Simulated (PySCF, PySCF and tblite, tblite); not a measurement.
**C7H13ClO: a path driven as rotation about a bond, and NMR exchange**

How fast is rotation about a bond in C7H13ClO (`CO[C@@H]1CCCC[C@H]1Cl`), and when do the exchanging lines merge?

Computed with tblite 0.8.0 (tight binding) and PySCF 2.14.0 (DFT, with response routines of our own); each step states its level. Atoms count from 0 throughout.

## (1) The molecule as given

22 atoms, charge 0, multiplicity 1; geometry from: force field or distance geometry start.

Bonds of the start (Å): C0–H10 1.09, C0–H11 1.09, C0–H9 1.08, C0–O1 1.43, C2–C3 1.55, C2–C7 1.54, C2–H12 1.08, C3–C4 1.53, C3–H13 1.09, C3–H14 1.09, C4–C5 1.53, C4–H15 1.10, C4–H16 1.10, C5–C6 1.53, C5–H17 1.09, C5–H18 1.09, C6–C7 1.53, C6–H19 1.11, C6–H20 1.10, C7–Cl8 1.80, C7–H21 1.09, O1–C2 1.42.

## (2) GFN2-xTB relaxation, start minimum

What the job is given:

```
{"job": {"xc": "GFN2-xTB", "basis": "xTB", "kind": "relax"}, "charge": 0, "multiplicity": 1}
C      2.715700     0.290000     0.765900
O      1.391500    -0.246200     0.848300
C      0.777300    -0.456600    -0.417600
C      0.173000     0.873200    -0.949600
C     -0.976100     1.361500    -0.056900
C     -2.069000     0.306100     0.090300
C     -1.497000    -1.013300     0.601900
C     -0.313600    -1.524600    -0.227400
Cl    -0.895200    -2.132100    -1.820400
H      3.351700    -0.366000     0.185000
H      2.687600     1.292700     0.328700
H      3.111500     0.364100     1.780200
H      1.516700    -0.823700    -1.116900
H      0.944600     1.645500    -0.984300
H     -0.191800     0.739200    -1.965100
H     -0.593300     1.644200     0.936400
H     -1.404400     2.273300    -0.501000
H     -2.830100     0.665100     0.788700
H     -2.565800     0.154700    -0.863800
H     -1.155200    -0.871600     1.646600
H     -2.299000    -1.761100     0.649900
H      0.110500    -2.395300     0.280000
```

Run with:

```
OMP_NUM_THREADS=1 python ens_run.py task.json out
```

This one command runs the whole study; its stages follow in the order run.

Standard output:

```text
step      E/eV     max force
  0    -823.14949    1.045
  1    -823.18804    0.375
  2    -823.20175    0.311
  3    -823.21452    0.282
  4    -823.22384    0.230
  5    -823.22947    0.158
  6    -823.23280    0.163
  7    -823.23549    0.129
  8    -823.23779    0.126
  9    -823.23957    0.084
 10    -823.24101    0.081
 11    -823.24249    0.100
 12    -823.24430    0.103
 13    -823.24633    0.089
 14    -823.24812    0.077
 15    -823.24942    0.099
 16    -823.25054    0.108
 17    -823.25166    0.089
 18    -823.25265    0.062
 19    -823.25328    0.062
 20    -823.25365    0.049
 21    -823.25393    0.038
 22    -823.25419    0.033
 23    -823.25440    0.030
 24    -823.25456    0.026
 25    -823.25466    0.019
 26    -823.25475    0.017
 27    -823.25482    0.020
 28    -823.25489    0.017
 29    -823.25495    0.015
 30    -823.25501    0.018
 31    -823.25509    0.022
 32    -823.25517    0.024
 33    -823.25524    0.017
 34    -823.25529    0.015
 35    -823.25533    0.012
 36    -823.25537    0.015
 37    -823.25541    0.013
 38    -823.25545    0.013
 39    -823.25548    0.011
 40    -823.25551    0.012
 41    -823.25553    0.011
 42    -823.25556    0.014
 43    -823.25560    0.014
 44    -823.25564    0.012
 45    -823.25567    0.012
 46    -823.25571    0.013
 47    -823.25576    0.014
 48    -823.25580    0.015
 49    -823.25585    0.018
 50    -823.25590    0.015
 51    -823.25595    0.016
 52    -823.25599    0.012
 53    -823.25601    0.012
 54    -823.25604    0.012
 55    -823.25606    0.015
 56    -823.25608    0.013
 57    -823.25610    0.008
 58    -823.25611    0.008
 59    -823.25613    0.009
 60    -823.25614    0.012
 61    -823.25616    0.010
 62    -823.25617    0.010
 63    -823.25619    0.009
 64    -823.25620    0.009
 65    -823.25622    0.010
 66    -823.25623    0.008
 67    -823.25624    0.008
 68    -823.25625    0.008
 69    -823.25627    0.011
 70    -823.25628    0.012
 71    -823.25630    0.011
 72    -823.25631    0.008
 73    -823.25633    0.011
 74    -823.25636    0.015
 75    -823.25640    0.020
 76    -823.25644    0.021
 77    -823.25648    0.017
 78    -823.25652    0.014
 79    -823.25656    0.015
 80    -823.25660    0.018
 81    -823.25665    0.019
 82    -823.25669    0.015
 83    -823.25671    0.010
 84    -823.25673    0.009
 85    -823.25674    0.006
 86    -823.25674    0.005
 87    -823.25675    0.004
 88    -823.25675    0.004
 89    -823.25675    0.004
 90    -823.25676    0.004
 91    -823.25676    0.005
 92    -823.25676    0.004
 93    -823.25677    0.003
 94    -823.25677    0.004
 95    -823.25677    0.003
 96    -823.25677    0.004
 97    -823.25677    0.004
 98    -823.25678    0.003
 99    -823.25678    0.003
```

Gain 0.107 eV; displacement 0.09 Å root mean square.

## (3) Relaxed scan, rotation

What the job is given:

```
{"job": {"xc": "GFN2-xTB", "basis": "xTB", "coordinate": [["t", [3, 2, 1, 0], 0.3333333333333333], ["t", [7, 2, 1, 0], 0.3333333333333333], ["t", [12, 2, 1, 0], 0.3333333333333333]], "kind": "drive"}, "charge": 0, "multiplicity": 1}
C      2.644436     0.306833     0.800453
O      1.375040    -0.293430     0.835937
C      0.759480    -0.454378    -0.430071
C      0.156776     0.844180    -0.978433
C     -0.942039     1.358110    -0.053832
C     -2.043315     0.312226     0.080446
C     -1.465902    -0.983741     0.640725
C     -0.330883    -1.510788    -0.223297
Cl    -0.945270    -2.032505    -1.814361
H      3.323183    -0.239335     0.133701
H      2.598727     1.352660     0.477870
H      3.027075     0.265100     1.818619
H      1.503481    -0.841391    -1.147299
H      0.942335     1.593448    -1.090179
H     -0.253039     0.637419    -1.968235
H     -0.514260     1.561876     0.929973
H     -1.351584     2.288968    -0.450121
H     -2.829642     0.676247     0.743810
H     -2.487756     0.119973    -0.898272
H     -1.046863    -0.799286     1.632082
H     -2.244507    -1.743945     0.726486
H      0.114116    -2.398855     0.233149
```

Standard output:

```text
point  coordinate     E/eV
  0     57.500     -823.24486
  1     72.300     -823.20603
  2     87.100     -823.13987
  3    102.200     -823.06801
  4    117.600     -823.02277
  5    133.000     -823.03105
  6    148.000     -823.05598
  7    162.800     -823.07171
```

The highest point is number 4, 5.1 kcal/mol above the first.

## (4) Nudged elastic band, leg 1

Changed since step 3:

```diff
@@ -1,2 +1,2 @@
-{"job": {"xc": "GFN2-xTB", "basis": "xTB", "coordinate": [["t", [3, 2, 1, 0], 0.3333333333333333], ["t", [7, 2, 1, 0], 0.3333333333333333], ["t", [12, 2, 1, 0], 0.3333333333333333]], "kind": "drive"}, "charge": 0, "multiplicity": 1}
+{"job": {"xc": "GFN2-xTB", "basis": "xTB", "kind": "neb"}, "charge": 0, "multiplicity": 1}
 C      2.644436     0.306833     0.800453
```

Standard output:

```text
image   E - E0 / eV
  0       0.0000
  1       0.0130
  2       0.0648
  3       0.1715
  4       0.2390
  5       0.2044
  6       0.1808
```

The highest point is number 4, 5.5 kcal/mol above the first.

## (5) Saddle search, leg 1

What the job is given:

```
{"job": {"xc": "GFN2-xTB", "basis": "xTB", "kind": "saddle"}, "charge": 0, "multiplicity": 1}
C      2.244498     0.389172     1.005921
O      1.791400    -0.758910     0.337978
C      0.803774    -0.666363    -0.687077
C      0.303378     0.716287    -1.118722
C     -0.713796     1.367945    -0.180923
C     -1.854357     0.406963     0.131689
C     -1.300017    -0.879251     0.734520
C     -0.353064    -1.572434    -0.232451
Cl    -1.259844    -2.152920    -1.656774
H      2.694058     1.117266     0.324504
H      1.457467     0.875802     1.590905
H      3.010057     0.028369     1.691692
H      1.268594    -1.133740    -1.570827
H      1.153675     1.381311    -1.276861
H     -0.176918     0.569524    -2.088836
H     -0.242437     1.682797     0.751746
H     -1.108440     2.263316    -0.665425
H     -2.555090     0.870127     0.827949
H     -2.394911     0.167899    -0.785415
H     -0.741209    -0.654645     1.646122
H     -2.113934    -1.557870     0.992743
H      0.087115    -2.460646     0.227542
```

Standard output:

```text
step      E/eV     max force
  0    -823.01782   0.0421
  1    -823.02239   0.0908
  2    -823.01998   0.0364
  3    -823.02237   0.0299
  4    -823.02308   0.0780
  5    -823.02302   0.0070
  6    -823.02335   0.0182
  7    -823.02336   0.0000
lowest wavenumbers (cm-1): -124.3 98.7 150.0 173.9 219.0 255.9
```

Point group C1; 1 imaginary mode, 124i cm⁻¹, carried by O1, C0, H10, H9. Steps downhill from it reached both ends.

## (6) Shieldings, start: B3LYP/pcSseg-1

What the job is given:

```
{"job": {"kind": "nmr", "xc": "B3LYP", "basis": "pcSseg-1", "pop": false}, "charge": 0, "multiplicity": 1}
C      2.644436     0.306833     0.800453
O      1.375040    -0.293430     0.835937
C      0.759480    -0.454378    -0.430071
C      0.156776     0.844180    -0.978433
C     -0.942039     1.358110    -0.053832
C     -2.043315     0.312226     0.080446
C     -1.465902    -0.983741     0.640725
C     -0.330883    -1.510788    -0.223297
Cl    -0.945270    -2.032505    -1.814361
H      3.323183    -0.239335     0.133701
H      2.598727     1.352660     0.477870
H      3.027075     0.265100     1.818619
H      1.503481    -0.841391    -1.147299
H      0.942335     1.593448    -1.090179
H     -0.253039     0.637419    -1.968235
H     -0.514260     1.561876     0.929973
H     -1.351584     2.288968    -0.450121
H     -2.829642     0.676247     0.743810
H     -2.487756     0.119973    -0.898272
H     -1.046863    -0.799286     1.632082
H     -2.244507    -1.743945     0.726486
H      0.114116    -2.398855     0.233149
```

Standard output:

```text
coarse grid: 18376 points
cycle   1  E = -809.7796136304  dE =  1.036e+00  |g| = 6.837e-01  |ddm| = 4.105e+00
cycle   2  E = -809.6771667700  dE =  1.024e-01  |g| = 1.010e+00  |ddm| = 1.574e+00
cycle   3  E = -809.8752157735  dE = -1.980e-01  |g| = 1.195e-01  |ddm| = 1.076e+00
cycle   4  E = -809.8775639547  dE = -2.348e-03  |g| = 4.762e-02  |ddm| = 1.424e-01
cycle   5  E = -809.8780299949  dE = -4.660e-04  |g| = 1.007e-02  |ddm| = 4.780e-02
cycle   6  E = -809.8780515715  dE = -2.158e-05  |g| = 2.499e-03  |ddm| = 1.232e-02
cycle   7  E = -809.8780528569  dE = -1.285e-06  |g| = 5.114e-04  |ddm| = 2.901e-03
final grid: 171248 points
cycle   8  E = -809.9573317424  dE = -6.711e-05  |g| = 8.407e-03  |ddm| = 3.791e-02
cycle   9  E = -809.9573163624  dE =  1.538e-05  |g| = 1.184e-02  |ddm| = 1.614e-02
cycle  10  E = -809.9573480994  dE = -3.174e-05  |g| = 1.152e-03  |ddm| = 1.030e-02
cycle  11  E = -809.9573483539  dE = -2.544e-07  |g| = 3.164e-04  |ddm| = 1.338e-03
cycle  12  E = -809.9573483743  dE = -2.041e-08  |g| = 7.963e-05  |ddm| = 3.479e-04
cycle  13  E = -809.9573483754  dE = -1.097e-09  |g| = 3.317e-05  |ddm| = 1.017e-04
cycle  14  E = -809.9573483756  dE = -2.192e-10  |g| = 5.338e-06  |ddm| = 2.881e-05
converged SCF energy = -809.9573483756

GIAO shielding tensors (ppm)
atom      isotropic    diamagn.    paramagn.     s11        s22        s33       span
  0 C      122.100     241.889    -119.790     85.417    101.565    179.317     93.900
  1 O      293.000     399.876    -106.875    260.805    296.036    322.160     61.354
  2 C       95.828     244.758    -148.931     66.769     76.197    144.517     77.748
  3 C      157.588     248.225     -90.637    143.763    154.065    174.935     31.172
  4 C      157.182     246.106     -88.924    149.855    154.093    167.599     17.744
  5 C      157.204     246.665     -89.461    149.542    155.667    166.403     16.861
  6 C      147.421     246.361     -98.940    142.704    143.413    156.147     13.443
  7 C      115.506     245.760    -130.253     87.847    108.236    150.435     62.588
  8 Cl     801.077    1147.915    -346.837    581.713    773.262   1048.257    466.544
  9 H       28.667      28.514       0.154     24.626     25.984     35.392     10.766
 10 H       28.136      29.837      -1.701     23.431     26.310     34.668     11.237
 11 H       27.900      28.310      -0.409     23.708     25.150     34.843     11.135
 12 H       28.440      32.316      -3.877     24.749     29.490     31.080      6.331
 13 H       29.980      31.692      -1.712     25.367     28.623     35.950     10.583
 14 H       29.917      31.262      -1.345     25.831     29.916     34.002      8.171
 15 H       30.187      31.500      -1.313     26.237     29.289     35.035      8.798
 16 H       30.460      29.310       1.150     25.283     28.258     37.839     12.556
 17 H       30.460      28.742       1.718     25.388     27.995     37.996     12.608
 18 H       29.872      29.954      -0.082     25.877     29.674     34.065      8.187
 19 H       29.674      31.072      -1.398     26.139     28.123     34.759      8.620
 20 H       30.111      29.275       0.836     25.523     28.166     36.644     11.122
 21 H       27.745      30.757      -3.011     22.806     27.793     32.637      9.831
```

Wall time 76 s (1 thread of Arm Neoverse N1, shared host); peak memory 1.1 GiB.

In short: HOMO -7.27 eV, LUMO 0.81 eV; dipole 2.01 D.

(Continued in part 2 of 2.)
